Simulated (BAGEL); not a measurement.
**C3H2F4 (SMILES F/C=C/C(F)(F)F) at HF/3-21G (density fitting with cc-pvqz-jkfit)**

Aim: the energy change on altering one bond length of C3H2F4 at HF/3-21G (density fitting with cc-pvqz-jkfit), from 2 runs. 

The results are computed with BAGEL 1.2.2.

### Step 1. Starting point

C3H2F4: 9 atoms, total charge 0, spin state singlet. SMILES: `F/C=C/C(F)(F)F`. Geometry: relaxed at PBE0-D4/def2-TZVP.

Bond lengths: F1–C2 1.325 Å, C2–C3 1.319 Å, C3–C4 1.485 Å, C4–F5 1.341 Å, C4–F6 1.341 Å, C4–F7 1.339 Å, C2–H8 1.083 Å, C3–H9 1.082 Å. Some angles: F1–C2–C3 121.5°, C2–C3–C4 121.6°, C3–C4–F5 111.3°, C3–C4–F6 111.3°, C3–C4–F7 112.7°, F5–C4–F6 106.6°, F5–C4–F7 107.3°, F6–C4–F7 107.3°, F1–C2–H8 113.1°, C3–C2–H8 125.3°.

### Step 2. A single-point energy at HF/3-21G (density fitting with cc-pvqz-jkfit)

Input file input.json:

```json
{ "bagel": [

{
  "title": "molecule",
  "basis": "3-21g",
  "df_basis": "cc-pvqz-jkfit",
  "angstrom": true,
  "geometry": [
    { "atom": "F", "xyz": [       0.590290,      -2.058840,       1.419150 ] },
    { "atom": "C", "xyz": [       0.552520,      -1.156780,       0.448730 ] },
    { "atom": "C", "xyz": [      -0.245360,      -0.108770,       0.511630 ] },
    { "atom": "C", "xyz": [      -0.289000,       0.902920,      -0.574830 ] },
    { "atom": "F", "xyz": [      -1.519290,       1.000270,      -1.099280 ] },
    { "atom": "F", "xyz": [       0.030820,       2.122030,      -0.117010 ] },
    { "atom": "F", "xyz": [       0.551000,       0.620850,      -1.578300 ] },
    { "atom": "H", "xyz": [       1.230340,      -1.380110,      -0.366320 ] },
    { "atom": "H", "xyz": [      -0.901340,       0.058430,       1.356220 ] }
  ]
},

{ "title": "hf" },

{ "title": "print", "file": "orbitals.molden", "orbitals": true }

]}
```

On the command line:

```
$ BAGEL_NUM_THREADS=1 BAGEL input.json > input.out
```

What it wrote:

```text
* using 1 threads per process

  ===============================================================
  ===============================================================

  *** Geometry ***

  { "atom" : "F", "xyz" : [      1.115486,     -3.890644,      2.681805 ] },
  { "atom" : "C", "xyz" : [      1.044111,     -2.185997,      0.847977 ] },
  { "atom" : "C", "xyz" : [     -0.463663,     -0.205546,      0.966841 ] },
  { "atom" : "C", "xyz" : [     -0.546131,      1.706272,     -1.086271 ] },
  { "atom" : "F", "xyz" : [     -2.871042,      1.890236,     -2.077338 ] },
  { "atom" : "F", "xyz" : [      0.058241,      4.010056,     -0.221117 ] },
  { "atom" : "F", "xyz" : [      1.041239,      1.173236,     -2.982555 ] },
  { "atom" : "H", "xyz" : [      2.325006,     -2.608030,     -0.692244 ] },
  { "atom" : "H", "xyz" : [     -1.703286,      0.110417,      2.562884 ] },

  Number of auxiliary basis functions:      844

  Since a DF basis is specified, we compute 2- and 3-index integrals:
    o Being stored without compression. Storage requirement is 0.030 GB

  Number of basis functions:       67
  Number of electrons      :       56

    * METHOD: MOLECULE                             0.77

  *** RHF ***

  === Nuclear Repulsion ===
   319.6507434587

      * DIIS with orbital gradients will be used.

  === RHF iteration (3-21g) ===
      0       -509.47804279          0.02694162           0.15
      1       -509.66141965          0.01551376           0.13
      2       -509.72781423          0.00158229           0.14
      3       -509.72925824          0.00048578           0.14
      4       -509.72938780          0.00015065           0.14
      5       -509.72940272          0.00003485           0.16
      6       -509.72940382          0.00001324           0.14
      7       -509.72940394          0.00000362           0.14
      8       -509.72940395          0.00000156           0.15
      9       -509.72940395          0.00000061           0.15
     10       -509.72940395          0.00000021           0.15
     11       -509.72940395          0.00000007           0.14
     12       -509.72940395          0.00000002           0.14
     13       -509.72940395          0.00000001           0.14
    * SCF iteration converged.

    * Permanent dipole moment:
           (   -0.199811,     0.468547,    -0.219663) a.u.

    * METHOD: HF                                   2.33

    * METHOD: PRINT                                0.02

  ===============================================================
```

Wall time 3.6 s (1 thread of AMD EPYC 7R43 (Zen 3), shared host); peak memory 0.15 GiB.

### Step 3. The distorted shape, same level

Input file job.json:

```json
{ "bagel" : [

{
  "title" : "molecule",
  "basis" : "3-21g",
  "df_basis" : "cc-pvqz-jkfit",
  "angstrom" : true,
  "geometry" : [
    { "atom" : "F", "xyz" : [       0.251385,      -1.947177,       1.826669 ] },
    { "atom" : "C", "xyz" : [       0.213615,      -1.045117,       0.856249 ] },
    { "atom" : "C", "xyz" : [      -0.584265,       0.002893,       0.919149 ] },
    { "atom" : "C", "xyz" : [      -0.627905,       1.014583,      -0.167311 ] },
    { "atom" : "F", "xyz" : [      -1.858195,       1.111933,      -0.691761 ] },
    { "atom" : "F", "xyz" : [      -0.308085,       2.233693,       0.290509 ] },
    { "atom" : "F", "xyz" : [       0.212095,       0.732513,      -1.170781 ] },
    { "atom" : "H", "xyz" : [       1.230340,      -1.380110,      -0.366320 ] },
    { "atom" : "H", "xyz" : [      -1.240245,       0.170093,       1.763739 ] }
  ]
},

{
  "title" : "hf",
  "charge" : 0
},

{
  "title" : "print",
  "file" : "orbitals.molden",
  "orbitals" : true
}

]}
```

On the command line:

```
$ BAGEL_NUM_THREADS=1 BAGEL job.json > job.out
```

What it wrote:

```text
* using 1 threads per process

  ===============================================================
  ===============================================================

  *** Geometry ***

  { "atom" : "F", "xyz" : [      0.475049,     -3.679631,      3.451904 ] },
  { "atom" : "C", "xyz" : [      0.403674,     -1.974985,      1.618076 ] },
  { "atom" : "C", "xyz" : [     -1.104101,      0.005467,      1.736940 ] },
  { "atom" : "C", "xyz" : [     -1.186568,      1.917284,     -0.316172 ] },
  { "atom" : "F", "xyz" : [     -3.511480,      2.101249,     -1.307239 ] },
  { "atom" : "F", "xyz" : [     -0.582196,      4.221068,      0.548982 ] },
  { "atom" : "F", "xyz" : [      0.400801,      1.384249,     -2.212455 ] },
  { "atom" : "H", "xyz" : [      2.325006,     -2.608030,     -0.692244 ] },
  { "atom" : "H", "xyz" : [     -2.343723,      0.321429,      3.332984 ] },

  Number of auxiliary basis functions:      844

  Since a DF basis is specified, we compute 2- and 3-index integrals:
    o Being stored without compression. Storage requirement is 0.030 GB

  Number of basis functions:       67
  Number of electrons      :       56

    * METHOD: MOLECULE                             0.73

  *** RHF ***

  === Nuclear Repulsion ===
   317.6229419499

      * DIIS with orbital gradients will be used.

  === RHF iteration (3-21g) ===
      0       -509.37978367          0.02707378           0.15
      1       -509.56533278          0.01575350           0.13
      2       -509.63380056          0.00170333           0.13
      3       -509.63562900          0.00052273           0.13
      4       -509.63580227          0.00019452           0.13
      5       -509.63582854          0.00005023           0.14
      6       -509.63583105          0.00002257           0.17
      7       -509.63583144          0.00000520           0.14
      8       -509.63583146          0.00000217           0.13
      9       -509.63583147          0.00000086           0.13
     10       -509.63583147          0.00000026           0.13
     11       -509.63583147          0.00000010           0.13
     12       -509.63583147          0.00000003           0.14
     13       -509.63583147          0.00000001           0.13
    * SCF iteration converged.

    * Permanent dipole moment:
           (   -0.206421,     0.480896,    -0.223330) a.u.

    * METHOD: HF                                   2.17

    * METHOD: PRINT                                0.02

  ===============================================================
```

It took 3.6 s on 1 thread of AMD EPYC 7R43 (Zen 3), shared host; peak memory 0.15 GiB.

### Step 4. Summary of results

At HF/3-21G (density fitting with cc-pvqz-jkfit):

| quantity | value |
| --- | --- |
| first shape: total energy | -509.72940 Eh |
| first shape: dipole moment | 1.41 D |
| first shape: HOMO energy | -11.60 eV |
| first shape: LUMO energy | 3.60 eV |
| first shape: HOMO–LUMO gap | 15.20 eV |
| distorted shape: total energy | -509.63583 Eh |
| distorted shape: dipole moment | 1.45 D |
| distorted shape: HOMO energy | -11.66 eV |
| distorted shape: LUMO energy | 2.97 eV |
| distorted shape: HOMO–LUMO gap | 14.63 eV |
| energy change with the C2–H8 bond stretched from 1.083 to 1.625 Å | 2.546 eV |

In words: With the C2–H8 bond stretched from 1.083 to 1.625 Å the energy rises by 2.55 eV (59 kcal/mol). The first shape isn't relaxed at this level, so the change isn't measured from a minimum.
